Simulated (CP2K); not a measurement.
# One shape, several levels: SnH2SF2 (SMILES [F][SnH]([F])[SH])

We compute a comparison of 3 runs (AM1, PM3, GFN2-xTB) of SnH2SF2. 

The calculation is run with CP2K 2026.2.

4 further runs of the same task are left out: 2 that didn't finish, 2 set aside as unsound or not needed.

## 1. The molecule

SnH2SF2: 6 atoms, total charge 0, spin state singlet. As SMILES, `[F][SnH]([F])[SH]`. The shape comes from GFN2-xTB, which is rough for such elements, and wasn't checked as a minimum. This is one conformer, not always the lowest.

Bond lengths: F1–Sn2 1.962 Å, Sn2–F3 1.974 Å, Sn2–S4 2.384 Å, Sn2–H5 1.723 Å, S4–H6 1.332 Å. Angles: F1–Sn2–F3 104.8°, F1–Sn2–S4 107.9°, F3–Sn2–S4 101.9°, F1–Sn2–H5 102.6°, F3–Sn2–H5 103.9°, S4–Sn2–H5 133.0°, Sn2–S4–H6 91.5°.

## 2. The energy at AM1 (run 1)

run.inp reads:

```
&GLOBAL
    PROJECT_NAME run
    RUN_TYPE ENERGY
    PRINT_LEVEL HIGH
&END GLOBAL

&FORCE_EVAL
    METHOD QUICKSTEP
    &DFT
        CHARGE 0
        MULTIPLICITY 1
        &QS
            METHOD AM1
            EPS_DEFAULT 1.0E-10
            &SE
                &COULOMB
                    CUTOFF [angstrom] 50
                    RC_RANGE [angstrom] 0
                &END COULOMB
                &EXCHANGE
                    CUTOFF [angstrom] 50
                    RC_RANGE [angstrom] 0
                &END EXCHANGE
            &END SE
        &END QS
        &POISSON
            PERIODIC NONE
            POISSON_SOLVER ANALYTIC
        &END POISSON
        &SCF
            SCF_GUESS ATOMIC
            EPS_SCF 1.0E-07
            MAX_SCF 40
            &OT ON
                MINIMIZER CG
                PRECONDITIONER FULL_ALL
                ENERGY_GAP 0.01
            &END OT
            &OUTER_SCF
                EPS_SCF 1.0E-07
                MAX_SCF 8
            &END OUTER_SCF
        &END SCF
        &PRINT
            &MOMENTS
                PERIODIC F
                REFERENCE COM
                MAX_MOMENT 1
            &END MOMENTS
            &MO_CUBES
                NLUMO 1
                NHOMO -1
                WRITE_CUBE F
            &END MO_CUBES
            &HIRSHFELD OFF
            &END HIRSHFELD
        &END PRINT
    &END DFT
    &SUBSYS
        &CELL
            ABC [angstrom] 19.7 18.6 18.9
            PERIODIC NONE
        &END CELL
        &COORD
            F     10.696390     7.983870    10.897540
            Sn    10.365760     9.629560     9.880950
            F     10.726660     9.141470     8.002460
            S      8.013180    10.010890     9.846690
            H     11.708870    10.616130    10.317750
            H      7.991130     9.969680     8.515300
        &END COORD
    &END SUBSYS
&END FORCE_EVAL
```

Launch:

```sh
OMP_NUM_THREADS=1 cp2k.psmp -i run.inp -o run.out
```

The log of the run:

```text
CP2K| version string:                                       CP2K version 2026.2
[...]
 GLOBAL| Method name                                                        CP2K
[...]
 GLOBAL| Run type                                                         ENERGY
[...]
                             - Atoms:                                          6
[...]
                             - Spherical basis functions:                     18
[...]
 Number of electrons:                                                         26
[...]
     1 OT CG       0.15E+00    0.0     0.39353584       -43.5438482342 -4.35E+01
[...]
     6 OT CG       0.38E+00    0.0     0.00000010       -46.8322895386 -4.24E-12
  *** SCF run converged in     6 steps ***
  Core-core repulsion energy [eV]:                           1290.56294889347896
  Core Hamiltonian energy [eV]:                             -2158.38934771795130
  Two-electron integral energy [eV]:                         -813.09001738340328
  Electronic energy [eV]:                                   -2564.93435640965254
  Total energy [eV]:                                        -1274.37140751617380
  Atomic reference energy [eV]:                              1271.96223985989536
  Heat of formation [kcal/mol]:                               -55.55673037442650
[...]
 *** WARNING in qs_scf_post_se.F:661 :: TOT_DENSITY_CUBE  not implemented ***
 *** for Semi-Empirical calculations!                                     ***
 *** WARNING in qs_scf_post_se.F:667 :: E_DENSITY_CUBE not implemented for ***
 *** Semi-Empirical calculations!                                          ***
[...]
 SE_DIPOLE| Moment [Debye]         -0.76978026      -3.05582570       0.00362838
 SE_DIPOLE| Derivative [a.u.]       0.00000000       0.00000000       0.00000000
 *** WARNING in qs_scf_post_se.F:140 :: Printing of MO cube files not ***
 *** implemented for Semi-Empirical method.                           ***
 *** WARNING in qs_scf_post_se.F:154 :: DFT+U not available for ***
 *** Semi-Empirical method.                                     ***
 *** WARNING in qs_scf_post_se.F:161 :: Kinetic energy not available for ***
 *** Semi-Empirical method.                                              ***
 ENERGY| Total FORCE_EVAL ( QS ) energy [hartree]            -46.832289538597927
 *** WARNING in force_env_methods.F:472 :: To print the stress tensor ***
 *** switch on the virial evaluation with the keyword: STRESS_TENSOR  ***
[...]
```

It took 0.76 s on 1 thread of Arm Neoverse V1, shared host.

## 3. Energy and gradient at PM3 (run 2)

run.inp reads:

```
&GLOBAL
  PROJECT run
  RUN_TYPE ENERGY_FORCE
  PRINT_LEVEL MEDIUM
&END GLOBAL

&FORCE_EVAL
  METHOD QUICKSTEP
  &DFT
    &QS
      METHOD PM3
      EPS_DEFAULT 1.0E-10
      &SE
        &COULOMB
          CUTOFF [angstrom] 50
          RC_RANGE [angstrom] 0
        &END COULOMB
        &EXCHANGE
          CUTOFF [angstrom] 50
          RC_RANGE [angstrom] 0
        &END EXCHANGE
      &END SE
    &END QS
    &POISSON
      PERIODIC NONE
      POISSON_SOLVER ANALYTIC
    &END POISSON
    &SCF
      SCF_GUESS ATOMIC
      EPS_SCF 1.0E-05
      MAX_SCF 30
      &OT
        MINIMIZER DIIS
        PRECONDITIONER FULL_ALL
      &END OT
      &OUTER_SCF
        EPS_SCF 1.0E-05
        MAX_SCF 10
      &END OUTER_SCF
    &END SCF
    # extra output
    &PRINT
      &MOMENTS
        PERIODIC F
        REFERENCE COM
        MAX_MOMENT 1
      &END MOMENTS
      &MO_CUBES
        NLUMO 5
        NHOMO -1
        WRITE_CUBE F
      &END MO_CUBES
      &HIRSHFELD OFF
      &END HIRSHFELD
    &END PRINT
  &END DFT
  &SUBSYS
    # vacuum box
    &CELL
      ABC 15.7 14.6 14.9
      PERIODIC NONE
    &END CELL
    &COORD
      UNIT bohr
      F      1.4728336    -2.9758084     2.4958747
      Sn     0.8480335     0.1340950     0.5747980
      F      1.5300357    -0.7882615    -2.9750336
      S     -3.5976984     0.8547042     0.5100560
      H      3.3861436     1.9984421     1.4002304
      H     -3.6393669     0.7768286    -2.0059065
    &END COORD
    &TOPOLOGY
      &CENTER_COORDINATES
      &END CENTER_COORDINATES
    &END TOPOLOGY
  &END SUBSYS
  # extra output
  &PRINT
    &FORCES ON
    &END FORCES
  &END PRINT
&END FORCE_EVAL
```

Launch:

```sh
OMP_NUM_THREADS=1 cp2k.psmp run.inp > run.out
```

The log of the run:

```text
CP2K| version string:                                       CP2K version 2026.2
[...]
 GLOBAL| Method name                                                        CP2K
[...]
 GLOBAL| Run type                                                   ENERGY_FORCE
[...]
                             - Atoms:                                          6
[...]
                             - Spherical basis functions:                     18
[...]
 Number of electrons:                                                         26
[...]
     1 OT DIIS     0.15E+00    0.0     0.37476434       -40.5490511493 -4.05E+01
[...]
     6 OT DIIS     0.15E+00    0.0     0.00000467       -43.3448274931 -1.25E-08
  *** SCF run converged in     6 steps ***
  Core-core repulsion energy [eV]:                           1238.38093999100215
  Core Hamiltonian energy [eV]:                             -2014.25457569697028
  Two-electron integral energy [eV]:                         -807.19820680740179
  Electronic energy [eV]:                                   -2417.85367910067134
  Total energy [eV]:                                        -1179.47273910966896
  Atomic reference energy [eV]:                              1175.68977135989485
  Heat of formation [kcal/mol]:                               -87.23731565199176
[...]
 SE_DIPOLE| Moment [Debye]         -0.06078765      -2.67969565       0.13088997
 SE_DIPOLE| Derivative [a.u.]       0.00000000       0.00000000       0.00000000
 *** WARNING in qs_scf_post_se.F:140 :: Printing of MO cube files not ***
 *** implemented for Semi-Empirical method.                           ***
 ENERGY| Total FORCE_EVAL ( QS ) energy [hartree]            -43.344827494182418
 FORCES| Atomic forces [hartree/bohr]
 FORCES|   Atom     x               y               z               |f|
 FORCES|      1 -4.10662737E-03  1.84693073E-02 -1.61077233E-02   2.48483088E-02
 FORCES|      2  4.60547120E-02 -2.52040656E-02 -8.40535728E-03   5.31688955E-02
 FORCES|      3 -2.96081888E-03  2.84133330E-03  2.73898872E-02   2.76955871E-02
 FORCES|      4 -1.85490218E-02  6.79550138E-03 -2.48866013E-03   1.99107629E-02
 FORCES|      5 -1.40647969E-02 -3.48469510E-03 -1.81606035E-03   1.46034135E-02
 FORCES|      6 -6.37344705E-03  5.82618704E-04  1.42791387E-03   6.55737828E-03
 FORCES| Sum     2.77555756E-16 -1.66533454E-16 -1.94289029E-16
 FORCES| Total atomic force                                       3.77516643E-16
[...]
```

Wall time 0.52 s (1 thread of Arm Neoverse V1, shared host).

## 4. A single-point energy at GFN2-xTB (run 3)

gas.inp reads:

```
&GLOBAL
  PROJECT_NAME gas
  RUN_TYPE ENERGY
  PRINT_LEVEL MEDIUM
&END GLOBAL
&FORCE_EVAL
  METHOD QS
  &DFT
    &QS
      METHOD XTB
      EPS_DEFAULT 1.0E-10
      &XTB
        GFN_TYPE TBLITE
        &TBLITE
          METHOD GFN2
        &END TBLITE
        CHECK_ATOMIC_CHARGES F
      &END XTB
    &END QS
    &POISSON
      PERIODIC NONE
      POISSON_SOLVER ANALYTIC
    &END POISSON
    &SCF
      SCF_GUESS ATOMIC
      EPS_SCF 1.0E-06
      MAX_SCF 150
      ADDED_MOS 2
      &DIAGONALIZATION
        ALGORITHM STANDARD
      &END DIAGONALIZATION
      &MIXING
        METHOD DIRECT_P_MIXING
        ALPHA 0.4
      &END MIXING
    &END SCF
    &PRINT
      &MOMENTS
        PERIODIC F
        REFERENCE COM
        MAX_MOMENT 1
      &END MOMENTS
      &MO ON
        ENERGIES T
        OCCUPATION_NUMBERS T
        NDIGITS 6
        &EACH
          QS_SCF 0
        &END EACH
        ADD_LAST NUMERIC
      &END MO
      &HIRSHFELD OFF
      &END HIRSHFELD
    &END PRINT
  &END DFT
  &SUBSYS
    &CELL
      ABC 11.7 10.6 10.9
      PERIODIC NONE
    &END CELL
    &COORD
      UNIT bohr
      F      1.4728336    -2.9758084     2.4958747
      Sn     0.8480335     0.1340950     0.5747980
      F      1.5300357    -0.7882615    -2.9750336
      S     -3.5976984     0.8547042     0.5100560
      H      3.3861436     1.9984421     1.4002304
      H     -3.6393669     0.7768286    -2.0059065
    &END COORD
    &TOPOLOGY
      &CENTER_COORDINATES
      &END CENTER_COORDINATES
    &END TOPOLOGY
  &END SUBSYS
&END FORCE_EVAL
```

Launch:

```sh
OMP_NUM_THREADS=1 cp2k.psmp gas.inp > gas.out
```

The log of the run:

```text
CP2K| version string:                                       CP2K version 2026.2
[...]
 GLOBAL| Method name                                                        CP2K
[...]
 GLOBAL| Run type                                                         ENERGY
[...]
                             - Atoms:                                          6
[...]
                             - Spherical basis functions:                     28
[...]
 Number of electrons:                                                         26
[...]
  *** SCF run converged in    32 steps ***
[...]
  Fermi energy:                                                -0.37353006998069
[...]
 TB_DIPOLE| Moment [Debye]         -1.09188240       3.60884897       0.32367356
 TB_DIPOLE| Derivative [a.u.]       0.00000000       0.00000000       0.00000000
[...]
 ENERGY| Total FORCE_EVAL ( QS ) energy [hartree]            -15.895410909457956
[...]
```

Run time: 0.3 s. Hardware: 1 thread of Arm Neoverse V1, shared host.

## 5. The series

| run | level | task | SCF convergence threshold | energy (Eh) | dipole moment (D) | heat of formation (kcal/mol) | wall time |
| --- | --- | --- | --- | --- | --- | --- | --- |
| 1 | AM1 | energy | 1e-07 | -46.832290 | 3.15 | -55.6 | 0.76 s |
| 2 | PM3 | gradient | 1e-05 | -43.344827 | 2.68 | -87.2 | 0.52 s |
| 3 | GFN2-xTB | energy | 1e-06 | -15.895411 | 3.78 | – | 0.3 s |

## 6. What came out

| quantity | value |
| --- | --- |
| run 3: total energy | -15.89541 Eh |
| run 3: dipole moment (from atomic charges alone) | 3.78 D |
| run 3: HOMO energy | -11.70 eV |
| run 3: LUMO energy | -9.27 eV |
| run 3: HOMO–LUMO gap | 2.43 eV |

In words: The dipole moment (its size) runs from 2.68 D (PM3) to 3.78 D (GFN2-xTB). Some of these are taken from atomic charges alone. Force-field and semi-empirical energies have zeros of their own, so their totals don't compare. All runs together took 1.6 s, the longest 0.76 s.
